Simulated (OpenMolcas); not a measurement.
# SnClF2 (SMILES [F][Sn]([F])[Cl]), step by step

Aim: a single-point energy (doublet SnClF2, UHF/STO-3G), then the vertical excitations (doublet SnClF2, CASSCF(11,9)/STO-3G), then the energy (doublet SnClF2, DMRG(11,9)/STO-3G), then a single-point energy (quartet SnClF2, MC-PDFT[tOPBE](11,9)/STO-3G), then the excited states (doublet SnClF2, MC-PDFT[tLSDA](11,9)/STO-3G), then the vertical excitations (doublet SnClF2, CASPT2[IPEA 0](11,9)/STO-3G), then the excited states (doublet SnClF2, CASPT2(11,9)/STO-3G) of ClF2Sn. 

The results are computed with OpenMolcas 26.06.

1 further run of the same task is left out (set aside as unsound or not needed).

## 1. The system as given

The species is SnClF2 (4 atoms), meant as a doublet with charge 0. As SMILES, `[F][Sn]([F])[Cl]`. The shape comes from GFN2-xTB, which is rough for such elements, and wasn't checked as a minimum.

Bond lengths: F1–Sn2 2.143 Å, Sn2–F3 2.143 Å, Sn2–Cl4 2.425 Å. Angles: F1–Sn2–F3 111.9°, F1–Sn2–Cl4 107.7°, F3–Sn2–Cl4 107.7°.

## 2. The energy at UHF/STO-3G (run 1)

File step1.inp:

```
&GATEWAY
  Coord
  4
  angstrom
  F       -1.154300      -0.488470       1.644060
  Sn       0.225340       0.442010       0.293970
  F        1.882660      -0.837710      -0.160160
  Cl      -0.953710       0.884170      -1.777880
  Basis
  STO-3G
  Group
  NoSym

&SEWARD

&SCF
  UHF
  Spin
  2
  PrOrbitals
  1 2
```

On the command line:

```bash
$ export MOLCAS_MEM=1860
$ pymolcas step1.inp > step1.log
```

The program printed, cut to the lines that bear on the results:

```text
--- Start Module: gateway ---
[...]
--- Stop Module: gateway /rc=_RC_ALL_IS_WELL_ ---
--- Start Module: seward ---
[...]
      Basis functions           46
--- Stop Module: seward /rc=_RC_ALL_IS_WELL_ ---
[...]
--- Start Module: scf ---
[...]
       Convergence after  19 Iterations
[...]
::    Total SCF energy                              -6613.9574692613
[...]
      Total spin, S                                     0.5887314524
[...]
      Total electronic charge=   85.000000
      Total            charge=   -0.000000
[...]
      Dipole Moment (debye):
      Origin of the operator (angstrom)=    0.0389    0.3045    0.0066
                   X=  1.6906E+00               Y=  5.2635E-01               Z=  2.7494E+00           Total=  3.2702E+00
      Quadrupole Moment (debye*angstrom):
[...]
--- Stop Module: scf /rc=_RC_ALL_IS_WELL_ ---
[...]
```

Run time: 4.2 s. Hardware: 1 thread of Intel Xeon Platinum 8259CL at 2.50GHz (Skylake/Cascade Lake), shared host; peak memory 0.38 GiB.

## 3. The excited states at CASSCF(11,9)/STO-3G (5 states averaged) (run 2)

File step2.input:

```
&GATEWAY
Coord
4
angstrom
F       -1.154300      -0.488470       1.644060
Sn       0.225340       0.442010       0.293970
F        1.882660      -0.837710      -0.160160
Cl      -0.953710       0.884170      -1.777880
Basis
STO-3G
Group
NoSym
&SEWARD
&RASSCF
FileOrb
$CurrDir/step1.UnaOrb
Spin
2
Nactel
11 0 0
Inactive
37
Ras2
9
CIRoot
5 5 1
OrbListing
Nothing
OrbAppear
Compact
```

On the command line:

```bash
$ export MOLCAS_MEM=1860
$ pymolcas step2.input > step2.log
```

The program printed, cut to the lines that bear on the results:

```text
[...]
      Basis functions           46
[...]
      Number of active orbitals                  9
[...]
      Spin quantum number                      0.5
[...]
      Active orbitals                            9
[...]
      Number of CSFs                          6048
[...]
      Number of root(s) required                 5
[...]
      Convergence after 39 iterations
[...]
      printout of CI-coefficients larger than  0.05 for root  1
      energy=   -6614.048597
      conf/sym  111111111     Coeff  Weight
             1  22222u000  -0.88035 0.77501
             3  2222200u0  -0.21635 0.04681
             7  2222uud00   0.12358 0.01527
            12  2222u0ud0  -0.08459 0.00716
            21  222u22000   0.12821 0.01644
            25  222u2d0u0   0.09053 0.00819
[...]
      Natural orbitals and occupation numbers for root  1
      sym 1:   1.981255   1.981885   1.983335   1.927233   1.879953   1.021742   0.083745   0.119512   0.021340
      Natural orbitals and occupation numbers for root  2
      sym 1:   1.790627   1.135845   1.986429   1.969953   1.929235   1.866766   0.136705   0.153543   0.030896
      Natural orbitals and occupation numbers for root  3
      sym 1:   1.279977   1.785155   1.984768   1.950919   1.873795   1.690073   0.167525   0.237603   0.030186
      Natural orbitals and occupation numbers for root  4
      sym 1:   1.972033   1.928976   1.985202   1.948282   1.142852   1.625353   0.137378   0.230013   0.029912
      Natural orbitals and occupation numbers for root  5
      sym 1:   1.882919   1.899149   1.978405   1.708122   1.781525   0.931170   0.186288   0.600548   0.031873
      ************************************************************************************************************************
      *                                                    Final results                                                     *
[...]
::    RASSCF root number  1 Total energy:  -6614.04859658
::    RASSCF root number  2 Total energy:  -6613.95884262
::    RASSCF root number  3 Total energy:  -6613.94531213
::    RASSCF root number  4 Total energy:  -6613.91395497
::    RASSCF root number  5 Total energy:  -6613.89515553
[...]
      Dipole Moment (debye):
      Origin of the operator (angstrom)=    0.0389    0.3045    0.0066
                   X=  2.0548E+00               Y= -2.5388E-02               Z=  3.4637E+00           Total=  4.0274E+00
      Quadrupole Moment (debye*angstrom):
[...]
```

Run time: 33 s. Hardware: 1 thread of Intel Xeon Platinum 8259CL at 2.50GHz (Skylake/Cascade Lake), shared host; peak memory 0.38 GiB.

The roots found:

| excited state | energy (eV) |
| --- | --- |
| 1 | 2.442 |
| 2 | 2.811 |
| 3 | 3.664 |
| 4 | 4.175 |

## 4. The energy at DMRG(11,9)/STO-3G (bond dimension 128) (run 3)

File step3.inp:

```
* ClF2Sn DMRG-SCF
&GATEWAY
Coord
4
angstrom
F       -1.154300      -0.488470       1.644060
Sn       0.225340       0.442010       0.293970
F        1.882660      -0.837710      -0.160160
Cl      -0.953710       0.884170      -1.777880
Basis=STO-3G
Group=NoSym
&SEWARD
&RASSCF
FileOrb=$CurrDir/step2.RasOrb
Spin=2
Nactel=11 0 0
Inactive=37
Ras2=9
OrbListing=Nothing
OrbAppear=Compact
DMRG
RGInput
nsweeps = 8
max_bond_dimension = 128
EndRG
```

On the command line:

```bash
$ export MOLCAS_MEM=1860
$ pymolcas step3.inp > step3.log
```

The program printed, cut to the lines that bear on the results:

```text
--- Start Module: gateway ---
[...]
--- Stop Module: gateway /rc=_RC_ALL_IS_WELL_ ---
--- Start Module: seward ---
[...]
      Basis functions           46
--- Stop Module: seward /rc=_RC_ALL_IS_WELL_ ---
[...]
--- Start Module: rasscf ---
[...]
      Number of active orbitals                  9
[...]
      Spin quantum number                      0.5
[...]
      Active orbitals                            9
[...]
      Jacobi-Davidson threshold                   0.100E-10
[...]
      Number of root(s) required                 1
[...]
      Convergence after 17 iterations
[...]
      Natural orbitals and occupation numbers for root  1
      sym 1:   1.980945   1.981804   1.983474   1.928161   1.882686   1.021399   0.082311   0.115828   0.023391
      ************************************************************************************************************************
      *                                                    Final results                                                     *
[...]
::    RASSCF root number  1 Total energy:  -6614.05033692
[...]
      Total electronic charge=   85.000000
      Total            charge=   -0.000000
[...]
      Dipole Moment (debye):
      Origin of the operator (angstrom)=    0.0389    0.3045    0.0066
                   X=  1.7259E+00               Y=  1.0397E-01               Z=  2.8884E+00           Total=  3.3664E+00
      Quadrupole Moment (debye*angstrom):
[...]
--- Stop Module: rasscf /rc=_RC_ALL_IS_WELL_ ---
[...]
```

Run time: 4.4 min. Hardware: 1 thread of Intel Xeon Platinum 8259CL at 2.50GHz (Skylake/Cascade Lake), shared host; peak memory 0.38 GiB.

## 5. The quartet: a single-point energy at MC-PDFT[tOPBE](11,9)/STO-3G (run 4)

File step4.inp:

```
&GATEWAY
Coord
4
angstrom
F       -1.154300      -0.488470       1.644060
Sn       0.225340       0.442010       0.293970
F        1.882660      -0.837710      -0.160160
Cl      -0.953710       0.884170      -1.777880
Basis=STO-3G
Group=NoSym
&SEWARD
&RASSCF
FileOrb=$CurrDir/step2.RasOrb
Spin=4
Nactel=11 0 0
Inactive=37
Ras2=9
OrbListing=Nothing
OrbAppear=Compact
&MCPDFT
KSDFT=T:OPBE
```

On the command line:

```bash
$ export MOLCAS_MEM=1860
$ pymolcas step4.inp > step4.log
```

The program printed, cut to the lines that bear on the results:

```text
--- Start Module: gateway ---
[...]
--- Stop Module: gateway /rc=_RC_ALL_IS_WELL_ ---
[...]
      Basis functions           46
[...]
--- Start Module: rasscf ---
[...]
      Number of active orbitals                  9
[...]
      Spin quantum number                      1.5
[...]
      Active orbitals                            9
[...]
      Number of CSFs                          3780
[...]
      Number of root(s) required                 1
[...]
      Convergence after 41 iterations
[...]
      printout of CI-coefficients larger than  0.05 for root  1
      energy=   -6613.876802
      conf/sym  111111111     Coeff  Weight
            20  2u222u0u0   0.82003 0.67245
            25  u2222uu00   0.40329 0.16265
            27  u22220uu0  -0.09742 0.00949
            63  u22d2uuu0  -0.06730 0.00453
            87  02222uuu0  -0.06618 0.00438
           145  2u22uuud0   0.06585 0.00434
[...]
      Natural orbitals and occupation numbers for root  1
      sym 1:   1.704604   1.266901   1.981513   1.937408   1.899566   1.045279   0.267872   0.865776   0.031082
      ************************************************************************************************************************
      *                                                    Final results                                                     *
[...]
::    RASSCF root number  1 Total energy:  -6613.87680221
[...]
      Total electronic charge=   85.000000
      Total            charge=   -0.000000
[...]
      Dipole Moment (debye):
      Origin of the operator (angstrom)=    0.0389    0.3045    0.0066
                   X=  2.1650E+00               Y= -5.3924E-01               Z=  3.8576E+00           Total=  4.4563E+00
      Quadrupole Moment (debye*angstrom):
[...]
--- Stop Module: rasscf /rc=_RC_ALL_IS_WELL_ ---
[...]
--- Start Module: mcpdft ---
[...]
 ###    WARNING: Deprecation warning: KSDF should be replaced                ###
 ###    with FUNC keyword                                                    ###
 ###############################################################################
[...]
::    MCPDFT root number  1 Total energy:  -6619.25802914
--- Stop Module: mcpdft /rc=_RC_ALL_IS_WELL_ ---
[...]
```

Run time: 8.7 s. Hardware: 1 thread of Intel Xeon Platinum 8259CL at 2.50GHz (Skylake/Cascade Lake), shared host; peak memory 0.38 GiB.

(Part 1 of 2 ends here.)
